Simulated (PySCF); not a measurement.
# Br−: NMR shieldings

Wanted: NMR shieldings for Br− (`[Br-]`).

Computed with PySCF 2.14.0 and routines of our own; the level stands in each step. Atoms count from 0.

## 1. The starting structure

1 atom, charge -1, multiplicity 1; geometry from: atom.

## 2. NMR shieldings: PBE0/pcJ-1 Br:dyall-v2z, spin–orbit

The job: settings as JSON, then the geometry in Å.

```
{"job": {"xc": "PBE0", "basis": {"default": "pcJ-1", "Br": "dyall-v2z"}, "rel": "so", "kind": "hnmr"}, "charge": -1, "multiplicity": 1}
Br     0.000000     0.000000     0.000000
```

Level: PBE0/pcJ-1 Br:dyall-v2z GIAO NMR shielding, X2C with spin-orbit coupling, screened-nuclear two-electron part, Gaussian nuclei, gas phase.

On the command line:

```console
$ OMP_NUM_THREADS=1 python heavy_run.py task.json out
```

One launch serves the whole session: the jobs run in the order shown.

The log of the run:

```text
spin-free SCF
coarse grid: 7336 points
cycle   1  E = -2606.0383518864  dE = -2.183e-01  |g| = 3.780e-01  |ddm| = 4.710e-01
cycle   2  E = -2606.0578601660  dE = -1.951e-02  |g| = 3.578e-01  |ddm| = 9.387e-01
cycle   3  E = -2606.0737839159  dE = -1.592e-02  |g| = 8.899e-02  |ddm| = 3.140e-01
cycle   4  E = -2606.0741030662  dE = -3.192e-04  |g| = 9.378e-03  |ddm| = 5.093e-02
cycle   5  E = -2606.0741157995  dE = -1.273e-05  |g| = 6.626e-04  |ddm| = 9.494e-03
cycle   6  E = -2606.0741158147  dE = -1.519e-08  |g| = 8.781e-06  |ddm| = 1.727e-04
final grid: 13080 points
cycle   7  E = -2606.0742656804  dE = -6.114e-08  |g| = 5.402e-04  |ddm| = 1.475e-05
cycle   8  E = -2606.0742656804  dE = -1.364e-12  |g| = 2.379e-06  |ddm| = 7.391e-06
converged SCF energy = -2606.0742656804
two-component SCF
cycle   1  E = -2606.0074447078  dE = -2.606e+03  |FDS-SDF| = 2.194e+01
cycle   2  E = -2606.1520629702  dE = -1.446e-01  |FDS-SDF| = 9.628e-02
cycle   3  E = -2606.1521487775  dE = -8.581e-05  |FDS-SDF| = 3.131e-03
cycle   4  E = -2606.1521495196  dE = -7.421e-07  |FDS-SDF| = 1.612e-03
cycle   5  E = -2606.1521496077  dE = -8.810e-08  |FDS-SDF| = 3.562e-04
cycle   6  E = -2606.1521496146  dE = -6.826e-09  |FDS-SDF| = 2.265e-05
converged, E = -2606.1521496146

Field gradients (au) and densities at the nuclei (bohr^-3)
atom        Vxx        Vyy        Vzz        centre      nuclear mean
  0 Br    -0.0000    -0.0000     0.0000      40815.557      40755.807
without picture change
  0 Br                           0.0000                     66237.695

Core orbital energies (eV)
atom   shell        mean    spread
  0 Br 1s       -13354.942   0.000
  0 Br 2s        -1744.267   0.000
  0 Br 3s         -237.259   0.000
  0 Br 4s          -12.336   0.000
  0 Br 2p1/2     -1567.890   0.000
  0 Br 2p3/2     -1520.539   0.000
  0 Br 3p1/2      -175.555   0.000
  0 Br 3p3/2      -168.619   0.000
  0 Br 3d3/2       -61.620   0.000
  0 Br 3d5/2       -60.542   0.000

Shielding tensors (ppm)
atom      isotropic    diamagn.    paramagn.     s11        s22        s33       span
  0 Br     3444.45     2992.15      452.30    3444.45    3444.45    3444.45       0.00
```

It took 4.3 s on 1 thread of Arm Neoverse V1, shared host; peak memory 0.35 GiB.

Key values:

```tsv
quantity	value
energy from spin-orbit coupling	-0.0779 Eh
```

## 3. NMR shieldings: PBE0/pcJ-1 Br:dyall-v2z, spin–orbit

The job: settings as JSON, then the geometry in Å.

```
{"job": {"xc": "PBE0", "basis": {"default": "pcJ-1", "Br": "dyall-v2z"}, "rel": "so", "snso": false, "kind": "hnmr"}, "charge": -1, "multiplicity": 1}
Br     0.000000     0.000000     0.000000
```

Level: PBE0/pcJ-1 Br:dyall-v2z GIAO NMR shielding, X2C with spin-orbit coupling, one-electron part alone, Gaussian nuclei, gas phase.

The log of the run:

```text
spin-free SCF
coarse grid: 7336 points
cycle   1  E = -2606.0383518864  dE = -2.183e-01  |g| = 3.780e-01  |ddm| = 4.710e-01
cycle   2  E = -2606.0578601660  dE = -1.951e-02  |g| = 3.578e-01  |ddm| = 9.387e-01
cycle   3  E = -2606.0737839159  dE = -1.592e-02  |g| = 8.899e-02  |ddm| = 3.140e-01
cycle   4  E = -2606.0741030662  dE = -3.192e-04  |g| = 9.378e-03  |ddm| = 5.093e-02
cycle   5  E = -2606.0741157995  dE = -1.273e-05  |g| = 6.626e-04  |ddm| = 9.494e-03
cycle   6  E = -2606.0741158147  dE = -1.519e-08  |g| = 8.781e-06  |ddm| = 1.727e-04
final grid: 13080 points
cycle   7  E = -2606.0742656804  dE = -6.114e-08  |g| = 5.402e-04  |ddm| = 1.475e-05
cycle   8  E = -2606.0742656804  dE = -1.364e-12  |g| = 2.379e-06  |ddm| = 7.391e-06
converged SCF energy = -2606.0742656804
two-component SCF
cycle   1  E = -2605.9989522904  dE = -2.606e+03  |FDS-SDF| = 2.325e+01
cycle   2  E = -2606.1623840212  dE = -1.634e-01  |FDS-SDF| = 1.025e-01
cycle   3  E = -2606.1624852501  dE = -1.012e-04  |FDS-SDF| = 3.498e-03
cycle   4  E = -2606.1624861204  dE = -8.702e-07  |FDS-SDF| = 1.866e-03
cycle   5  E = -2606.1624862367  dE = -1.163e-07  |FDS-SDF| = 3.931e-04
cycle   6  E = -2606.1624862449  dE = -8.181e-09  |FDS-SDF| = 2.623e-05
converged, E = -2606.1624862449

Field gradients (au) and densities at the nuclei (bohr^-3)
atom        Vxx        Vyy        Vzz        centre      nuclear mean
  0 Br     0.0000     0.0000    -0.0000      40815.761      40756.011
without picture change
  0 Br                          -0.0000                     66237.622

Core orbital energies (eV)
atom   shell        mean    spread
  0 Br 1s       -13354.918   0.000
  0 Br 2s        -1744.261   0.000
  0 Br 3s         -237.259   0.000
  0 Br 4s          -12.336   0.000
  0 Br 2p1/2     -1569.859   0.000
  0 Br 2p3/2     -1519.601   0.000
  0 Br 3p1/2      -175.843   0.000
  0 Br 3p3/2      -168.482   0.000
  0 Br 3d3/2       -61.880   0.000
  0 Br 3d5/2       -60.371   0.000

Shielding tensors (ppm)
atom      isotropic    diamagn.    paramagn.     s11        s22        s33       span
  0 Br     3444.72     2992.34      452.38    3444.72    3444.72    3444.72       0.00
```

Wall time 4.2 s (1 thread of Arm Neoverse V1, shared host); peak memory 0.35 GiB.

In short:

```tsv
quantity	value
energy from spin-orbit coupling	-0.0882 Eh
```

## 4. NMR shieldings: PBE0/pcJ-1 Br:dyall-v2z, spin-free

The job: settings as JSON, then the geometry in Å.

```
{"job": {"xc": "PBE0", "basis": {"default": "pcJ-1", "Br": "dyall-v2z"}, "rel": "sf", "kind": "hnmr"}, "charge": -1, "multiplicity": 1}
Br     0.000000     0.000000     0.000000
```

With the program's defaults for keys left out, this is: PBE0/pcJ-1 Br:dyall-v2z GIAO NMR shielding, spin-free X2C, Gaussian nuclei, gas phase.

The log of the run:

```text
spin-free SCF
coarse grid: 7336 points
cycle   1  E = -2606.0383518864  dE = -2.183e-01  |g| = 3.780e-01  |ddm| = 4.710e-01
cycle   2  E = -2606.0578601660  dE = -1.951e-02  |g| = 3.578e-01  |ddm| = 9.387e-01
cycle   3  E = -2606.0737839159  dE = -1.592e-02  |g| = 8.899e-02  |ddm| = 3.140e-01
cycle   4  E = -2606.0741030662  dE = -3.192e-04  |g| = 9.378e-03  |ddm| = 5.093e-02
cycle   5  E = -2606.0741157995  dE = -1.273e-05  |g| = 6.626e-04  |ddm| = 9.494e-03
cycle   6  E = -2606.0741158147  dE = -1.519e-08  |g| = 8.781e-06  |ddm| = 1.727e-04
final grid: 13080 points
cycle   7  E = -2606.0742656804  dE = -6.114e-08  |g| = 5.402e-04  |ddm| = 1.475e-05
cycle   8  E = -2606.0742656804  dE = -1.364e-12  |g| = 2.379e-06  |ddm| = 7.391e-06
converged SCF energy = -2606.0742656804
check of the scalar solution
cycle   1  E = -2606.0742656804  dE = -2.606e+03  |FDS-SDF| = 2.379e-06
cycle   2  E = -2606.0742656804  dE =  4.547e-13  |FDS-SDF| = 1.089e-06
converged, E = -2606.0742656804

Field gradients (au) and densities at the nuclei (bohr^-3)
atom        Vxx        Vyy        Vzz        centre      nuclear mean
  0 Br    -0.0000    -0.0000     0.0000      40812.035      40752.285
without picture change
  0 Br                           0.0000                     66238.248

Core orbital energies (eV)
atom   shell        mean    spread
  0 Br 1s       -13355.119   0.000
  0 Br 2s        -1744.303   0.000
  0 Br 3s         -237.269   0.000
  0 Br 4s          -12.338   0.000
  0 Br 2p        -1536.062   0.000
  0 Br 3p         -170.893   0.000
  0 Br 3d          -60.977   0.000

Shielding tensors (ppm)
atom      isotropic    diamagn.    paramagn.     s11        s22        s33       span
  0 Br     3178.33     3142.13       36.20    3178.33    3178.33    3178.33       0.00
```

Run time: 1.5 s. Hardware: 1 thread of Arm Neoverse V1, shared host; peak memory 0.35 GiB.

## 5. NMR shieldings: PBE0/pcJ-1 Br:dyall-v2z, spin-free

The job: settings as JSON, then the geometry in Å.

```
{"job": {"xc": "PBE0", "basis": {"default": "pcJ-1", "Br": "dyall-v2z"}, "rel": "sf", "two": true, "kind": "hnmr"}, "charge": -1, "multiplicity": 1}
Br     0.000000     0.000000     0.000000
```

Method: PBE0/pcJ-1 Br:dyall-v2z GIAO NMR shielding, X2C without spin-orbit coupling but with the spin-dependent field terms, Gaussian nuclei, gas phase.

The log of the run:

```text
spin-free SCF
coarse grid: 7336 points
cycle   1  E = -2606.0383518864  dE = -2.183e-01  |g| = 3.780e-01  |ddm| = 4.710e-01
cycle   2  E = -2606.0578601660  dE = -1.951e-02  |g| = 3.578e-01  |ddm| = 9.387e-01
cycle   3  E = -2606.0737839159  dE = -1.592e-02  |g| = 8.899e-02  |ddm| = 3.140e-01
cycle   4  E = -2606.0741030662  dE = -3.192e-04  |g| = 9.378e-03  |ddm| = 5.093e-02
cycle   5  E = -2606.0741157995  dE = -1.273e-05  |g| = 6.626e-04  |ddm| = 9.494e-03
cycle   6  E = -2606.0741158147  dE = -1.519e-08  |g| = 8.781e-06  |ddm| = 1.727e-04
final grid: 13080 points
cycle   7  E = -2606.0742656804  dE = -6.114e-08  |g| = 5.402e-04  |ddm| = 1.475e-05
cycle   8  E = -2606.0742656804  dE = -1.364e-12  |g| = 2.379e-06  |ddm| = 7.391e-06
converged SCF energy = -2606.0742656804
two-component SCF
cycle   1  E = -2606.0742656803  dE = -2.606e+03  |FDS-SDF| = 2.379e-06
cycle   2  E = -2606.0742656803  dE =  9.095e-13  |FDS-SDF| = 1.089e-06
converged, E = -2606.0742656803

Field gradients (au) and densities at the nuclei (bohr^-3)
atom        Vxx        Vyy        Vzz        centre      nuclear mean
  0 Br     0.0000     0.0000    -0.0000      40812.035      40752.285
without picture change
  0 Br                          -0.0000                     66238.248

Core orbital energies (eV)
atom   shell        mean    spread
  0 Br 1s       -13355.119   0.000
  0 Br 2s        -1744.303   0.000
  0 Br 3s         -237.269   0.000
  0 Br 4s          -12.338   0.000
  0 Br 2p1/2     -1536.062   0.000
  0 Br 2p3/2     -1536.062   0.000
  0 Br 3p1/2      -170.893   0.000
  0 Br 3p3/2      -170.893   0.000
  0 Br 3d3/2       -60.977   0.000
  0 Br 3d5/2       -60.977   0.000

Shielding tensors (ppm)
atom      isotropic    diamagn.    paramagn.     s11        s22        s33       span
  0 Br     3441.11     2989.47      451.64    3441.11    3441.11    3441.11       0.00
```

Wall time 4 s (1 thread of Arm Neoverse V1, shared host); peak memory 0.35 GiB.

## 6. NMR shieldings: PBE0/pcJ-1 Br:dyall-v2z, non-relativistic

The job: settings as JSON, then the geometry in Å.

```
{"job": {"xc": "PBE0", "basis": {"default": "pcJ-1", "Br": "dyall-v2z"}, "rel": "nr", "kind": "hnmr"}, "charge": -1, "multiplicity": 1}
Br     0.000000     0.000000     0.000000
```

Method: PBE0/pcJ-1 Br:dyall-v2z GIAO NMR shielding, non-relativistic, Gaussian nuclei, gas phase.

The log of the run:

```text
non-relativistic SCF
coarse grid: 7336 points
cycle   1  E = -2573.8854373058  dE = -2.155e+01  |g| = 2.165e+00  |ddm| = 6.892e-01
cycle   2  E = -2573.9187774598  dE = -3.334e-02  |g| = 6.031e-01  |ddm| = 7.196e-01
cycle   3  E = -2573.9282331734  dE = -9.456e-03  |g| = 2.141e-01  |ddm| = 2.378e-01
cycle   4  E = -2573.9293406149  dE = -1.107e-03  |g| = 3.309e-02  |ddm| = 2.878e-02
cycle   5  E = -2573.9294296864  dE = -8.907e-05  |g| = 3.102e-03  |ddm| = 2.727e-02
cycle   6  E = -2573.9294312127  dE = -1.526e-06  |g| = 3.624e-05  |ddm| = 3.654e-03
final grid: 13080 points
cycle   7  E = -2573.9294302735  dE = -5.311e-10  |g| = 2.650e-05  |ddm| = 7.482e-05
converged SCF energy = -2573.9294302735
check of the scalar solution
cycle   1  E = -2573.9294302735  dE = -2.574e+03  |FDS-SDF| = 2.650e-05
cycle   2  E = -2573.9294302735  dE = -5.275e-11  |FDS-SDF| = 1.427e-05
converged, E = -2573.9294302735

Field gradients (au) and densities at the nuclei (bohr^-3)
atom        Vxx        Vyy        Vzz        centre      nuclear mean
  0 Br    -0.0000    -0.0000     0.0000      29274.292      29250.466

Core orbital energies (eV)
atom   shell        mean    spread
  0 Br 1s       -13138.628   0.000
  0 Br 2s        -1694.127   0.000
  0 Br 3s         -228.928   0.000
  0 Br 2p        -1524.587   0.000
  0 Br 3p         -169.165   0.000
  0 Br 3d          -62.683   0.000

Shielding tensors (ppm)
atom      isotropic    diamagn.    paramagn.     s11        s22        s33       span
  0 Br     3128.14     3128.14       -0.00    3128.14    3128.14    3128.14       0.00
```

Wall time 1.2 s (1 thread of Arm Neoverse V1, shared host); peak memory 0.35 GiB.

## 7. NMR shieldings: GIAO PBE0/pcJ-1 Br:def2-TZVP, non-relativistic

The job: settings as JSON, then the geometry in Å.

```
{"job": {"xc": "PBE0", "basis": {"default": "pcJ-1", "Br": "def2-TZVP"}, "rel": "ecp", "pop": false, "kind": "hnmr"}, "charge": -1, "multiplicity": 1}
Br     0.000000     0.000000     0.000000
```

With the program's defaults for keys left out, this is: GIAO PBE0/pcJ-1 Br:def2-TZVP NMR shielding, scalar-relativistic core potentials on the heavy atoms, no spin-orbit coupling, gas phase.

The log of the run:

```text
coarse grid: 7336 points
cycle   1  E = -2573.8951786081  dE = -1.199e+00  |g| = 3.138e-01  |ddm| = 7.397e-01
cycle   2  E = -2573.9139652981  dE = -1.879e-02  |g| = 2.477e-01  |ddm| = 1.035e+00
cycle   3  E = -2573.9324506200  dE = -1.849e-02  |g| = 8.409e-02  |ddm| = 4.046e-01
cycle   4  E = -2573.9328499064  dE = -3.993e-04  |g| = 3.708e-03  |ddm| = 3.327e-02
cycle   5  E = -2573.9328537993  dE = -3.893e-06  |g| = 1.361e-04  |ddm| = 5.616e-03
final grid: 13080 points
cycle   6  E = -2573.9328537099  dE = -1.060e-09  |g| = 1.469e-04  |ddm| = 3.568e-04
cycle   7  E = -2573.9328537101  dE = -2.210e-10  |g| = 1.605e-04  |ddm| = 2.712e-04
cycle   8  E = -2573.9328537133  dE = -3.152e-09  |g| = 6.104e-06  |ddm| = 1.208e-04
cycle   9  E = -2573.9328537133  dE = -9.550e-12  |g| = 9.135e-08  |ddm| = 9.674e-06
converged SCF energy = -2573.9328537133

GIAO shielding tensors (ppm)
atom      isotropic    diamagn.    paramagn.     s11        s22        s33       span
  0 Br    3126.335    3126.335       0.000   3126.335   3126.335   3126.335      0.000
```

Run time: 0.68 s. Hardware: 1 thread of Arm Neoverse V1, shared host; peak memory 0.36 GiB.

No atom here is heavy enough for this basis to carry a core potential, so the run is all-electron and non-relativistic.

## 8. Shieldings side by side

```tsv
run	Br0	time
step 2, PBE0/pcJ-1 Br:dyall-v2z, spin–orbit	3444.4	4.3 s
step 3, PBE0/pcJ-1 Br:dyall-v2z, spin–orbit (one-electron part alone)	3444.7	4.2 s
step 4, PBE0/pcJ-1 Br:dyall-v2z, spin-free	3178.3	1.5 s
step 5, PBE0/pcJ-1 Br:dyall-v2z, spin-free with spin-dependent field terms	3441.1	4 s
step 6, PBE0/pcJ-1 Br:dyall-v2z, non-relativistic	3128.1	1.2 s
step 7, GIAO PBE0/pcJ-1 Br:def2-TZVP, non-relativistic	3126.3	0.68 s
```

## 9. Summary of results

```
                                                                                               quantity           value
                          energy from spin-orbit coupling (step 2, PBE0/pcJ-1 Br:dyall-v2z, spin–orbit)      -0.0779 Eh
                                               shieldings (step 2, PBE0/pcJ-1 Br:dyall-v2z, spin–orbit)  Br0 3444.4 ppm
energy from spin-orbit coupling (step 3, PBE0/pcJ-1 Br:dyall-v2z, spin–orbit (one-electron part alone))      -0.0882 Eh
                     shieldings (step 3, PBE0/pcJ-1 Br:dyall-v2z, spin–orbit (one-electron part alone))  Br0 3444.7 ppm
                                                shieldings (step 4, PBE0/pcJ-1 Br:dyall-v2z, spin-free)  Br0 3178.3 ppm
                shieldings (step 5, PBE0/pcJ-1 Br:dyall-v2z, spin-free with spin-dependent field terms)  Br0 3441.1 ppm
                                         shieldings (step 6, PBE0/pcJ-1 Br:dyall-v2z, non-relativistic)  Br0 3128.1 ppm
                                    shieldings (step 7, GIAO PBE0/pcJ-1 Br:def2-TZVP, non-relativistic)  Br0 3126.3 ppm
```

In words: The steps not marked spin–orbit leave spin-orbit coupling out. Br0 moves most between the runs, by 318 ppm; the labels say what changes from run to run.
